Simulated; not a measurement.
# Be5Sn: lattice vibrations and screening

Aim: for Be5Sn, relax the cell, tighten the relaxation for response calculations, get the zone-centre modes and read the electric field gradients at the nuclei.

Program: an electronic-structure code. Level of theory: DFT PBEsol, scalar-relativistic, plane waves, PAW. These are calculated values, not measurements.

## 1. The system as given

The structure is hexagonal, space group P6/mmm (No. 191). The conventional cell has a = 4.321 Å, b = 4.321 Å, c = 3.288 Å, α = 90.00°, β = 90.00°, γ = 120.00°. Be (site symmetry -6m2) has 6 Be at 2.06 Å as nearest neighbours. Be (site symmetry mmm) has 8 Be at 2.06 to 2.16 Å as nearest neighbours. Sn (site symmetry 6/mmm) is surrounded by 18 Be at 2.49 to 2.71 Å.

Structure file:

```cif
data_structure
_symmetry_space_group_name_H-M 'P6/mmm'
_symmetry_Int_Tables_number 191
_cell_length_a 4.3207
_cell_length_b 4.3207
_cell_length_c 3.2884
_cell_angle_alpha 90.000
_cell_angle_beta 90.000
_cell_angle_gamma 120.000
_cell_volume 53.17
loop_
_atom_site_label
_atom_site_type_symbol
_atom_site_symmetry_multiplicity
_atom_site_Wyckoff_symbol
_atom_site_fract_x
_atom_site_fract_y
_atom_site_fract_z
_atom_site_occupancy
Be1 Be 2 c 0.33333 0.66667 0.00000 1
Be2 Be 3 g 0.50000 0.00000 0.50000 1
Sn1 Sn 1 a 0.00000 0.00000 0.00000 1
```

The cell was made up by rule, so the compound may not exist in this form.

## 2. Quick check of gap, pressure and forces

input.yaml

```yaml
crystal:
  lattice:
    - [4.3206866383, 0.0, 0.0]
    - [-2.1603433191, 3.7418243905, 0.0]
    - [0.0, 0.0, 3.2884490798]
  atoms:
    - { symbol: Be, position: [0.3333333333, 0.6666666667, 0.0] }
    - { symbol: Be, position: [0.6666666667, 0.3333333333, 0.0] }
    - { symbol: Be, position: [0.5, 0.0, 0.5] }
    - { symbol: Be, position: [0.5, 0.5, 0.5] }
    - { symbol: Be, position: [0.0, 0.5, 0.5] }
    - { symbol: Sn, position: [0.0, 0.0, 0.0] }
basis:
  ecutwfc: 420
kpoints:
  mp_grid: { grid: [6, 6, 6] }
hamiltonian:
  xc: pbesol
scf:
  occupations: { method: gaussian, width: 0.1 }
output:
  forces: true
  stress: true
  eigenvalues: true
```

Standard output, cut to the lines that bear on the results:

```text
[...]
SCF converged after 6 iterations
Free energy (F): -6398.410325 eV
[...]
E sigma→0 (E₀):  -6398.407353 eV
Entropy (-TS):   -0.005946 eV (-0.991 meV/atom)
Fermi energy:    12.416964 eV
[...]
--- Forces (eV/Å), atoms counted from 1 ---
  atom   1  Be    -0.00000000    -0.00000000     0.00000000
  atom   2  Be     0.00000000     0.00000000    -0.00000000
  atom   3  Be    -0.00000000     0.00000000    -0.00000000
  atom   4  Be     0.00000000    -0.00000000    -0.00000000
  atom   5  Be     0.00000000    -0.00000000     0.00000000
  atom   6  Sn     0.00000000     0.00000000     0.00000000
[...]
--- Stress (GPa, compression-positive) ---
       27.159916      -0.000000      -0.000000
       -0.000000      27.159916      -0.000000
       -0.000000      -0.000000      37.154812
  P = ⅓ Tr σ = 30.4915 GPa (304.915 kbar)
--- Band table (eV; the first three rows and the last of 28) ---
  k-point 0: bands = ["-9.7235", "-9.6614", "-9.6614", "-9.5592", "-9.5592", "-0.8938", "7.4814", "7.4814", "7.5552", "8.7984", "9.5971", "9.5971", "10.4348", "15.2799", "17.4225", "18.2352", "18.2352", "19.6884"]
[...]
```

Wall time 2.7 s (1 thread of an Arm CPU, shared host); peak memory 0.31 GiB.

The probe gives pressure 30.5 GPa, largest force 0.00 eV/Å, gap on this mesh none (metal). Stress or forces are large, so a loose relaxation on a coarse mesh comes first.

## 3. Rough relaxation on the coarse mesh

Changes to input.yaml since step 2:

```diff
@@ -24 +24,6 @@
   eigenvalues: true
+relax:
+  adjacent_minimum: "off"
+  f_tol: 0.05
+  max_steps: 80
+  cell: { stress_tol: 0.5 }
```

Standard output:

```text
Warning: RAYON_NUM_THREADS=1 ignored (pool sized by the plan → 1); use --threads N
Engine: dft, aarch64-unknown-linux-gnu
Pseudopotentials: kind: paw
Pseudopotential: Be, paw, valence charge 2, recommended cutoff 420 eV (normal), Be.paw
Pseudopotential: Sn, paw, valence charge 14, recommended cutoff 420 eV (normal), Sn.paw
Functional definition: PBEsol
  exchange = pbesol_x
  correlation = pbesol_c
Crystal: 6 atoms, lattice volume = 53.165 Å³
Basis set: ecut = 420 eV, 1025 PW (Γ), exchange–correlation on 60×60×48 points (8 copies of the dense FFT grid, shifted against one another)
Bands: 18, of which v1, the nominal top of the filled ones, is band 12 counted from 1 (11 counted from 0)
Symmetry: 24 space group operations
Space group: P6/mmm (ITA 191), of the structure as read, at distance tolerance 3.8e-5 Å
k-points: 28 of 216
Non-local potential: Be, projectors of the file, l = 0: 2, l = 1: 2, l = 2: 1
Non-local potential: Sn, projectors of the file, l = 0: 2, l = 1: 2, l = 2: 2, l = 3: 2
PAW form: soft (Blöchl's): semilocal exchange-correlation on the pseudo side does not see the compensation charge
PAW frozen core: Be, regenerated for the run's functional, and the local potential with it (the file was generated under x = pbe(κ = 0.804, μ = 0.2195149727645171), c = pbe(β = 0.06672455060314922))
PAW frozen core: Sn, regenerated for the run's functional, and the local potential with it (the file was generated under x = pbe(κ = 0.804, μ = 0.2195149727645171), c = pbe(β = 0.06672455060314922))
PAW one-centre angular grid: Be, 110 points (default); XC on 64 Gauss nodes
PAW one-centre angular grid: Sn, 590 points (default); XC on 64 Gauss nodes
Initial density: superposition of atomic densities (neutral atoms: chi_scale 0, normalization atom), corrected by the library's trained network
Initial wavefunctions: pseudopotential atomic-orbital guess
Functional: x = pbesol(κ = 0.804, μ = 0.12345679012345678), c = pbesol(β = 0.046)
SCF iter   1: F=—  HF=-6398.418360 eV  |F-HF|=—  |Δ(HF+E_count)|=         —  Δρ=4.83e-3  dr2=1.54e-2  ethr=1.77e-3  ⟨swp⟩=6.0  Hψ=2888  notcnv=0
preconditioner: auto → none  [insulator: Δε(μ)=0.165 eV  Ē_g=16.287 eV  σ=0.100 eV  W_gap=0.57  n_scr=8 (ndim 8)  ℏωp=24.9 eV  f_vac=0.000  D(μ)=1.09/eV (n_scr^D=8)  ε∞_Penn≈3.3]
SCF iter   2: F=—  HF=-6398.410952 eV  |F-HF|=—  |Δ(HF+E_count)|=   7.41e-3  Δρ=1.83e-3  dr2=1.38e-3  ethr=6.41e-5  ⟨swp⟩=2.1  Hψ=843  notcnv=0  defer=1
SCF iter   3: F=—  HF=-6398.410474 eV  |F-HF|=—  |Δ(HF+E_count)|=   4.78e-4  Δρ=4.83e-4  dr2=1.21e-4  ethr=5.74e-6  ⟨swp⟩=2.4  Hψ=797  notcnv=0  defer=1
SCF iter   4: F=—  HF=-6398.410413 eV  |F-HF|=—  |Δ(HF+E_count)|=   6.08e-5  Δρ=1.53e-4  dr2=7.14e-6  ethr=5.03e-7  ⟨swp⟩=2.0  Hψ=795  notcnv=0  defer=1
SCF iter   5: F=—  HF=-6398.410325 eV  |F-HF|=—  |Δ(HF+E_count)|=   8.73e-5  Δρ=2.78e-5  dr2=2.11e-7  ethr=2.98e-8  ⟨swp⟩=2.1  Hψ=647  notcnv=0  defer=1
SCF iter   6: F=-6398.410325 eV  HF=-6398.410325 eV  |F-HF|=5.32e-9  |Δ(HF+E_count)|=   6.05e-8  Δρ=7.75e-6  dr2=1.42e-8  ethr=4.17e-10  ⟨swp⟩=7.6  Hψ=2671  notcnv=0
SCF 1 converged in 6 iterations: F = -6398.410325 eV  dr2 = 1.42e-8
relax step   1: F+E_penalty+E_count = -6398.41032531 eV  Δ(F+E_penalty+E_count) = +0.000e0 eV  max|allowed force component| = 5.551e-17 eV/Å  Δτ_max = 0.0000 Å  P = +30.492 GPa  Ω = 53.165 Å³  (6 SCF iters, dr2 threshold 1.00e-7 eV, accepted)
Crystal: 6 atoms, lattice volume = 59.946 Å³
Basis set: ecut = 420 eV, 1169 PW (Γ), exchange–correlation on 60×60×48 points (8 copies of the dense FFT grid, shifted against one another)
Initial density: handed on by an earlier stage of this run
Initial wavefunctions: those handed on with the density
iter 1 solved again at ethr=1.44e-3 eV; its pass at ethr=3.10e-3 eV (dr2=3.45e-1 eV) is discarded
SCF iter   1: F=—  HF=-6399.389899 eV  |F-HF|=—  |Δ(HF+E_count)|=         —  Δρ=1.39e-2  dr2=3.49e-1  ethr=1.44e-3  ⟨swp⟩=1.1  Hψ=3653  notcnv=0
preconditioner: auto → none  [metal: Δε(μ)=0.043 eV  Ē_g=15.975 eV  σ=0.100 eV  W_gap=0.24  n_scr=8 (ndim 8)  ℏωp=23.5 eV  f_vac=0.000  D(μ)=2.60/eV (n_scr^D=20)]
SCF iter   2: F=—  HF=-6399.271967 eV  |F-HF|=—  |Δ(HF+E_count)|=   1.18e-1  Δρ=3.91e-3  dr2=1.59e-2  ethr=1.44e-3  ⟨swp⟩=2.4  Hψ=852  notcnv=0
SCF iter   3: F=—  HF=-6399.264955 eV  |F-HF|=—  |Δ(HF+E_count)|=   7.01e-3  Δρ=1.00e-3  dr2=3.23e-4  ethr=6.62e-5  ⟨swp⟩=2.1  Hψ=1041  notcnv=0  defer=5
SCF iter   4: F=—  HF=-6399.264754 eV  |F-HF|=—  |Δ(HF+E_count)|=   2.01e-4  Δρ=2.29e-4  dr2=1.16e-5  ethr=1.35e-6  ⟨swp⟩=2.2  Hψ=776  notcnv=0  defer=5
SCF iter   5: F=—  HF=-6399.264761 eV  |F-HF|=—  |Δ(HF+E_count)|=   7.26e-6  Δρ=3.62e-5  dr2=1.58e-6  ethr=2.50e-9  ⟨swp⟩=8.2  Hψ=2579  notcnv=0
SCF iter   6: F=-6399.264761 eV  HF=-6399.264761 eV  |F-HF|=2.52e-9  |Δ(HF+E_count)|=   4.49e-7  Δρ=5.37e-6  dr2=1.89e-8  ethr=2.50e-9  ⟨swp⟩=5.5  Hψ=2065  notcnv=0
SCF 2 converged in 6 iterations: F = -6399.264761 eV  dr2 = 1.89e-8
relax step   2: F+E_penalty+E_count = -6399.26476098 eV  Δ(F+E_penalty+E_count) = -8.544e-1 eV  max|allowed force component| = 5.551e-17 eV/Å  Δτ_max = 0.0000 Å  P = +10.914 GPa  Ω = 59.946 Å³  energy of the carried Pulay correction = -2.182e-3 eV  (6 SCF iters, dr2 threshold 6.00e-7 eV, accepted)
Crystal: 6 atoms, lattice volume = 64.470 Å³
Basis set: ecut = 420 eV, 1241 PW (Γ), exchange–correlation on 60×60×48 points (8 copies of the dense FFT grid, shifted against one another)
iter 1 solved again at ethr=4.53e-4 eV; its pass at ethr=3.10e-3 eV (dr2=1.09e-1 eV) is discarded
SCF iter   1: F=—  HF=-6399.496691 eV  |F-HF|=—  |Δ(HF+E_count)|=         —  Δρ=7.51e-3  dr2=1.12e-1  ethr=4.53e-4  ⟨swp⟩=1.1  Hψ=3341  notcnv=0
preconditioner: auto → none  [metal: Δε(μ)=0.074 eV  Ē_g=15.489 eV  σ=0.100 eV  W_gap=0.39  n_scr=8 (ndim 8)  ℏωp=22.7 eV  f_vac=0.000  D(μ)=2.78/eV (n_scr^D=26)]
SCF iter   2: F=—  HF=-6399.459368 eV  |F-HF|=—  |Δ(HF+E_count)|=   3.73e-2  Δρ=2.31e-3  dr2=6.08e-3  ethr=4.53e-4  ⟨swp⟩=2.0  Hψ=839  notcnv=0
SCF iter   3: F=—  HF=-6399.456764 eV  |F-HF|=—  |Δ(HF+E_count)|=   2.60e-3  Δρ=5.47e-4  dr2=9.98e-5  ethr=2.54e-5  ⟨swp⟩=2.0  Hψ=924  notcnv=0  defer=1
SCF iter   4: F=—  HF=-6399.456646 eV  |F-HF|=—  |Δ(HF+E_count)|=   1.18e-4  Δρ=1.46e-4  dr2=4.18e-6  ethr=4.16e-7  ⟨swp⟩=2.2  Hψ=780  notcnv=0  defer=1
SCF iter   5: F=-6399.456649 eV  HF=-6399.456649 eV  |F-HF|=1.19e-7  |Δ(HF+E_count)|=   2.49e-6  Δρ=1.25e-5  dr2=1.87e-7  ethr=2.50e-9  ⟨swp⟩=7.3  Hψ=2441  notcnv=0
SCF 3 converged in 5 iterations: F = -6399.456649 eV  dr2 = 1.87e-7
relax step   3: F+E_penalty+E_count = -6399.45664869 eV  Δ(F+E_penalty+E_count) = -1.919e-1 eV  max|allowed force component| = 1.449e-16 eV/Å  Δτ_max = 0.0000 Å  P = +2.536 GPa  Ω = 64.470 Å³  energy of the carried Pulay correction = -3.496e-3 eV  (5 SCF iters, dr2 threshold 6.00e-7 eV, accepted)
Crystal: 6 atoms, lattice volume = 66.360 Å³
Basis set: ecut = 420 eV, 1315 PW (Γ), exchange–correlation on 60×60×48 points (8 copies of the dense FFT grid, shifted against one another)
iter 1 solved again at ethr=6.51e-5 eV; its pass at ethr=3.10e-3 eV (dr2=1.56e-2 eV) is discarded
SCF iter   1: F=—  HF=-6399.475795 eV  |F-HF|=—  |Δ(HF+E_count)|=         —  Δρ=2.78e-3  dr2=1.61e-2  ethr=6.51e-5  ⟨swp⟩=1.1  Hψ=3184  notcnv=0
preconditioner: auto → none  [metal: Δε(μ)=0.080 eV  Ē_g=15.232 eV  σ=0.100 eV  W_gap=0.42  n_scr=8 (ndim 8)  ℏωp=22.3 eV  f_vac=0.000  D(μ)=2.80/eV (n_scr^D=26)]
SCF iter   2: F=—  HF=-6399.470471 eV  |F-HF|=—  |Δ(HF+E_count)|=   5.32e-3  Δρ=9.17e-4  dr2=9.36e-4  ethr=6.51e-5  ⟨swp⟩=2.0  Hψ=774  notcnv=0
SCF iter   3: F=—  HF=-6399.470083 eV  |F-HF|=—  |Δ(HF+E_count)|=   3.88e-4  Δρ=2.20e-4  dr2=1.40e-5  ethr=3.90e-6  ⟨swp⟩=2.0  Hψ=846  notcnv=0
SCF iter   4: F=—  HF=-6399.469984 eV  |F-HF|=—  |Δ(HF+E_count)|=   9.95e-5  Δρ=6.74e-5  dr2=9.13e-7  ethr=2.50e-9  ⟨swp⟩=7.0  Hψ=2547  notcnv=0
SCF iter   5: F=-6399.469984 eV  HF=-6399.469984 eV  |F-HF|=5.06e-8  |Δ(HF+E_count)|=   5.19e-7  Δρ=6.60e-6  dr2=6.87e-8  ethr=2.50e-9  ⟨swp⟩=4.9  Hψ=1954  notcnv=0
SCF 4 converged in 5 iterations: F = -6399.469984 eV  dr2 = 6.87e-8
relax step   4: F+E_penalty+E_count = -6399.46998404 eV  Δ(F+E_penalty+E_count) = -1.334e-2 eV  max|allowed force component| = 1.187e-16 eV/Å  Δτ_max = 0.0000 Å  P = -0.175 GPa  Ω = 66.360 Å³  energy of the carried Pulay correction = -4.017e-3 eV  (5 SCF iters, dr2 threshold 6.00e-7 eV, accepted)
Basis set: ecut = 420 eV, 1315 PW (Γ), exchange–correlation on 64×64×50 points (8 copies of the dense FFT grid, shifted against one another)
Initial wavefunctions: pseudopotential atomic-orbital guess (no wavefunctions were taken with the density)
iter 1 solved again at ethr=2.24e-7 eV; its pass at ethr=3.10e-3 eV (dr2=5.38e-5 eV) is discarded
SCF iter   1: F=—  HF=-6399.476222 eV  |F-HF|=—  |Δ(HF+E_count)|=         —  Δρ=1.83e-4  dr2=2.90e-6  ethr=2.24e-7  ⟨swp⟩=2.7  Hψ=4044  notcnv=0
preconditioner: auto → none  [metal: Δε(μ)=0.097 eV  Ē_g=15.160 eV  σ=0.100 eV  W_gap=0.49  n_scr=8 (ndim 8)  ℏωp=22.3 eV  f_vac=0.000  D(μ)=2.72/eV (n_scr^D=26)]
SCF iter   2: F=—  HF=-6399.476226 eV  |F-HF|=—  |Δ(HF+E_count)|=   4.68e-6  Δρ=9.03e-5  dr2=7.64e-7  ethr=1.21e-8  ⟨swp⟩=2.6  Hψ=828  notcnv=0
SCF iter   3: F=—  HF=-6399.476228 eV  |F-HF|=—  |Δ(HF+E_count)|=   1.40e-6  Δρ=1.83e-5  dr2=1.58e-7  ethr=3.18e-9  ⟨swp⟩=2.0  Hψ=676  notcnv=0
SCF iter   4: F=-6399.476228 eV  HF=-6399.476228 eV  |F-HF|=4.46e-10  |Δ(HF+E_count)|=   7.64e-9  Δρ=3.35e-6  dr2=3.15e-9  ethr=2.50e-11  ⟨swp⟩=3.9  Hψ=2119  notcnv=0
SCF 5 converged in 4 iterations: F = -6399.476228 eV  dr2 = 3.15e-9
relax step   5: F+E_penalty+E_count = -6399.47622768 eV  Δ(F+E_penalty+E_count) = -6.244e-3 eV  max|allowed force component| = 5.551e-17 eV/Å  Δτ_max = 0.0000 Å  P = -0.112 GPa  Ω = 66.360 Å³  stress off target by 1.35e-1 GPa  SCF on the basis re-selected at this cell (its energy is not comparable with the rows above)  (4 SCF iters)
basis re-selected at this cell: Δ(F+E_penalty+E_count) = -6.244e-3 eV, ΔP = +0.063 GPa vs the last step (what re-selecting the basis moved, of the pressure what is left beyond the Pulay correction that the steps carried, after the strain that the cell walked since its last selection, with what the two solves' SCF thresholds leave and, on support functions, any second-order correction that the steps lacked; it is no measure of the basis error at this ecutwfc). The dense FFT grid was sized anew with the basis: this SCF ran on 32×32×25 points, the steps before it on 30×30×24, so part of this shift can come from that change (see relax.cell in the input reference). This SCF's stress stands 1.35e-1 GPa from its target on what of the cell is left free (relax.cell.stress_tol is 5.00e-1 GPa) and its largest allowed force component is 5.55e-17 eV/Å (relax.f_tol is 5.00e-2 eV/Å): within both
SCF converged after 4 iterations
Free energy (F): -6399.476228 eV
Harris-Foulkes:  -6399.476228 eV  (|F-HF|=4.46e-10)
Internal energy: -6399.462603 eV  (E = F + TS)
E sigma→0 (E₀):  -6399.469415 eV
Entropy (-TS):   -0.013625 eV (-2.271 meV/atom)
Fermi energy:    9.507925 eV
--- Per-component energies (eV) ---
  E_band       = -55.541186
  E_kinetic    = 287.599607
  E_local      = -1058.793251  (includes V_loc(G=0)·N_el)
  E_nonlocal   = -7.717480
  E_hartree    = 642.912900
  E_xc         = -476.135241
  E_vxc        = -199.498281  (∫ρ·V_xc dr)
  E_paw        = -4352.197761  (= ΣΔE_a)
  E_vpaw       = -362.955723  (= ΣTr[D̂ρ^β])
  E_aug_tail   = -0.000004  (compensation charges beyond the density's cutoff)
  E_ewald      = -1435.463870
  E_core_change = 0.332496  (= ΣΔE_core)
  E_smearing   = -0.013625  (= −TS)
  E_closure    = 0.000000  (closes the sum)
  Σ components = -6399.476228   (vs F -6399.476228, Δ=0.00e0)
--- Forces (eV/Å), atoms counted from 1 ---
  atom   1  Be     0.00000000     0.00000000     0.00000000
  atom   2  Be    -0.00000000    -0.00000000     0.00000000
  atom   3  Be    -0.00000000     0.00000000     0.00000000
  atom   4  Be     0.00000000    -0.00000000     0.00000000
  atom   5  Be     0.00000000    -0.00000000     0.00000000
  atom   6  Sn     0.00000000    -0.00000000     0.00000000
  max |Σ_I F_I| component: 1.85e-17 eV/Å
--- Stress (GPa, compression-positive) ---
       -0.134907      -0.000000       0.000000
        0.000000      -0.134907      -0.000000
        0.000000      -0.000000      -0.066418
  P = ⅓ Tr σ = -0.1121 GPa (-1.121 kbar)
--- Band table (eV; the first three rows and the last of 28) ---
  k-point 0: bands = ["-12.1757", "-12.1487", "-12.1487", "-12.1033", "-12.1033", "-2.1741", "5.3834", "5.6333", "5.6333", "6.3249", "7.0060", "7.1706", "7.1706", "11.4526", "13.8796", "14.6429", "14.6429", "15.5173"]
  k-point 1: bands = ["-12.1559", "-12.1478", "-12.1478", "-12.1114", "-12.1114", "-1.9015", "4.7218", "5.4514", "5.9786", "5.9786", "7.2860", "7.2860", "7.5780", "12.6332", "13.1088", "13.6347", "13.6347", "13.7371"]
  k-point 2: bands = ["-12.1461", "-12.1461", "-12.1275", "-12.1275", "-12.1164", "-1.1167", "2.5779", "5.5998", "6.9898", "6.9898", "7.5586", "7.5586", "8.3797", "11.0015", "11.0015", "11.4606", "12.0386", "12.4539"]
  k-point 27: bands = ["-12.1388", "-12.1388", "-12.1358", "-12.1358", "-12.0901", "1.5572", "3.2524", "3.2524", "3.7002", "3.7002", "4.0772", "10.4848", "11.1432", "11.1432", "12.5701", "12.5701", "15.0318", "17.0942"]
--- Relaxed structure (4 steps of the walk, 4 accepted, 1 SCFs on fresh bases) ---
  F+E_penalty+E_count = -6399.47622768 eV   max|allowed force component| = 5.551e-17 eV/Å   (the final SCF, on the basis selected at the relaxed cell)
  cell:  # Å, volume = 66.3600 Å³
    - [4.6102645444236545, -3.080237575666112e-11, -2.950685309650958e-33]
    - [-2.3051322721851517, 3.9926062136529774, 1.475342654808406e-33]
    - [-2.2457491606464575e-33, 0.0, 3.6051567242195683]
  atoms:
    - { symbol: Be, position: [0.3333333333333333, 0.6666666666666667, 2.2013281208449672e-35] }
    - { symbol: Be, position: [0.6666666666666669, 0.3333333333333333, 2.2013281208449728e-35] }
    - { symbol: Be, position: [0.5000000000000001, 8.077935669463161e-28, 0.49999999999999994] }
    - { symbol: Be, position: [0.5, 0.5, 0.49999999999999994] }
    - { symbol: Be, position: [2.4355968502626022e-34, 0.5000000000000001, 0.49999999999999994] }
    - { symbol: Sn, position: [8.349760024525055e-35, -3.5743295527380865e-36, -1.7031060519239353e-35] }
```

It took 11 s on 1 thread of an Arm CPU, shared host; peak memory 0.33 GiB.

Step by step:

| step | energy from step 1 (eV/cell) | largest force component (eV/Å) | pressure (GPa) | volume (Å³) |
| --- | --- | --- | --- | --- |
| 1 | 0.0000 | 0.0000 | 30.49 | 53.17 |
| 2 | -0.8544 | 0.0000 | 10.91 | 59.95 |
| 3 | -1.0463 | 0.0000 | 2.54 | 64.47 |
| 4 | -1.0597 | 0.0000 | -0.18 | 66.36 |
| 5 | -1.0659 | 0.0000 | -0.11 | 66.36 |

Step 1 is the start. Step 5 repeats the geometry before it on a plane-wave basis chosen anew for that cell, so its energy need not be comparable with the rows above.

|  | before | after | change |
| --- | --- | --- | --- |
| a (Å) | 4.321 | 4.610 | +6.7 % |
| b (Å) | 4.321 | 4.610 | +6.7 % |
| c (Å) | 3.288 | 3.605 | +9.6 % |
| volume (Å³/atom) | 8.86 | 11.06 | +24.8 % |
| shortest distance (Å) | 2.064 | 2.241 | +8.6 % |
| space group (0.01 Å) | P6/mmm | P6/mmm | same |

Forces and stress were held to the start's 24 operations: a distortion of lower symmetry was not tested.

## 4. Relaxing cell and atoms

Changes to input.yaml since step 3:

```diff
@@ -2,5 +2,5 @@
   lattice:
-    - [4.3206866383, 0.0, 0.0]
-    - [-2.1603433191, 3.7418243905, 0.0]
-    - [0.0, 0.0, 3.2884490798]
+    - [4.6102645444, 0.0, 0.0]
+    - [-2.3051322722, 3.9926062137, 0.0]
+    - [0.0, 0.0, 3.6051567242]
   atoms:
@@ -15,3 +15,3 @@
 kpoints:
-  mp_grid: { grid: [6, 6, 6] }
+  mp_grid: { grid: [9, 9, 10] }
 hamiltonian:
@@ -26,4 +26,4 @@
   adjacent_minimum: "off"
-  f_tol: 0.05
+  f_tol: 0.005
   max_steps: 80
-  cell: { stress_tol: 0.5 }
+  cell: { stress_tol: 0.05 }
```

Standard output, cut to the lines that bear on the results:

```text
Warning: RAYON_NUM_THREADS=1 ignored (pool sized by the plan → 1); use --threads N
[...]
Pseudopotentials: kind: paw
Pseudopotential: Be, paw, valence charge 2, recommended cutoff 420 eV (normal), Be.paw
Pseudopotential: Sn, paw, valence charge 14, recommended cutoff 420 eV (normal), Sn.paw
Functional definition: PBEsol
[...]
Crystal: 6 atoms, lattice volume = 66.360 Å³
Basis set: ecut = 420 eV, 1315 PW (Γ), exchange–correlation on 64×64×50 points (8 copies of the dense FFT grid, shifted against one another)
Bands: 18, of which v1, the nominal top of the filled ones, is band 12 counted from 1 (11 counted from 0)
Symmetry: 24 space group operations
Space group: P6/mmm (ITA 191), of the structure as read, at distance tolerance 4.0e-5 Å
k-points: 72 of 810
[...]
SCF iter   1: F=—  HF=-6399.518451 eV  |F-HF|=—  |Δ(HF+E_count)|=         —  Δρ=2.64e-3  dr2=6.01e-3  ethr=1.77e-3  ⟨swp⟩=5.8  Hψ=7463  notcnv=0  defer=4
[...]
--- Band table (eV; the first three rows and the last of 72) ---
  k-point 0: bands = ["-12.1373", "-12.1176", "-12.1176", "-12.0657", "-12.0657", "-2.1499", "5.4358", "5.6859", "5.6859", "6.3481", "7.0939", "7.2335", "7.2335", "11.5000", "13.9430", "14.7135", "14.7135", "15.5766"]
[...]
--- Relaxed structure (3 steps of the walk, 3 accepted, 1 SCFs on fresh bases) ---
  F+E_penalty+E_count = -6399.51538247 eV   max|allowed force component| = 7.401e-17 eV/Å   (the final SCF, on the basis selected at the relaxed cell)
  cell:  # Å, volume = 66.0001 Å³
    - [4.598629749400987, 0.0, 0.0]
    - [-2.2993148747004937, 3.9825301855801225, 0.0]
    - [0.0, 0.0, 3.6037723141781077]
  atoms:
    - { symbol: Be, position: [0.33333333333333326, 0.6666666666666666, 0.0] }
    - { symbol: Be, position: [0.6666666666666667, 0.33333333333333326, 0.0] }
    - { symbol: Be, position: [0.5, -6.364658645317282e-36, 0.4999999999999999] }
    - { symbol: Be, position: [0.5, 0.5, 0.4999999999999999] }
    - { symbol: Be, position: [0.0, 0.5, 0.4999999999999999] }
    - { symbol: Sn, position: [-5.814084338462462e-36, -2.3448742377484724e-36, 0.0] }
```

Wall time 22 s (1 thread of an Arm CPU, shared host); peak memory 0.37 GiB.

Step by step:

```csv
step,energy from step 1 (eV/cell),largest force component (eV/Å),pressure (GPa),volume (Å³)
1,0.0000,0.0000,-0.47,66.36
2,-0.0007,0.0000,-0.02,66.01
3,-0.0007,0.0000,0.00,66.00
4,-0.0006,0.0000,0.00,66.00
```

Step 1 is the start. Step 4 repeats the geometry before it on a plane-wave basis chosen anew for that cell, so its energy need not be comparable with the rows above.

|  | before | after | change |
| --- | --- | --- | --- |
| a (Å) | 4.610 | 4.599 | -0.3 % |
| b (Å) | 4.610 | 4.599 | -0.3 % |
| c (Å) | 3.605 | 3.604 | 0.0 % |
| volume (Å³/atom) | 11.06 | 11.00 | -0.5 % |
| shortest distance (Å) | 2.241 | 2.238 | -0.1 % |
| space group (0.01 Å) | P6/mmm | P6/mmm | same |

The run keeps the 24 symmetry operations of the start, so it could not have lowered the symmetry.

It is a trial structure (swap of Hf by Sn in HfBe5), so another structure or a mixture of phases may lie lower.

(Continued in part 2 of 2.)
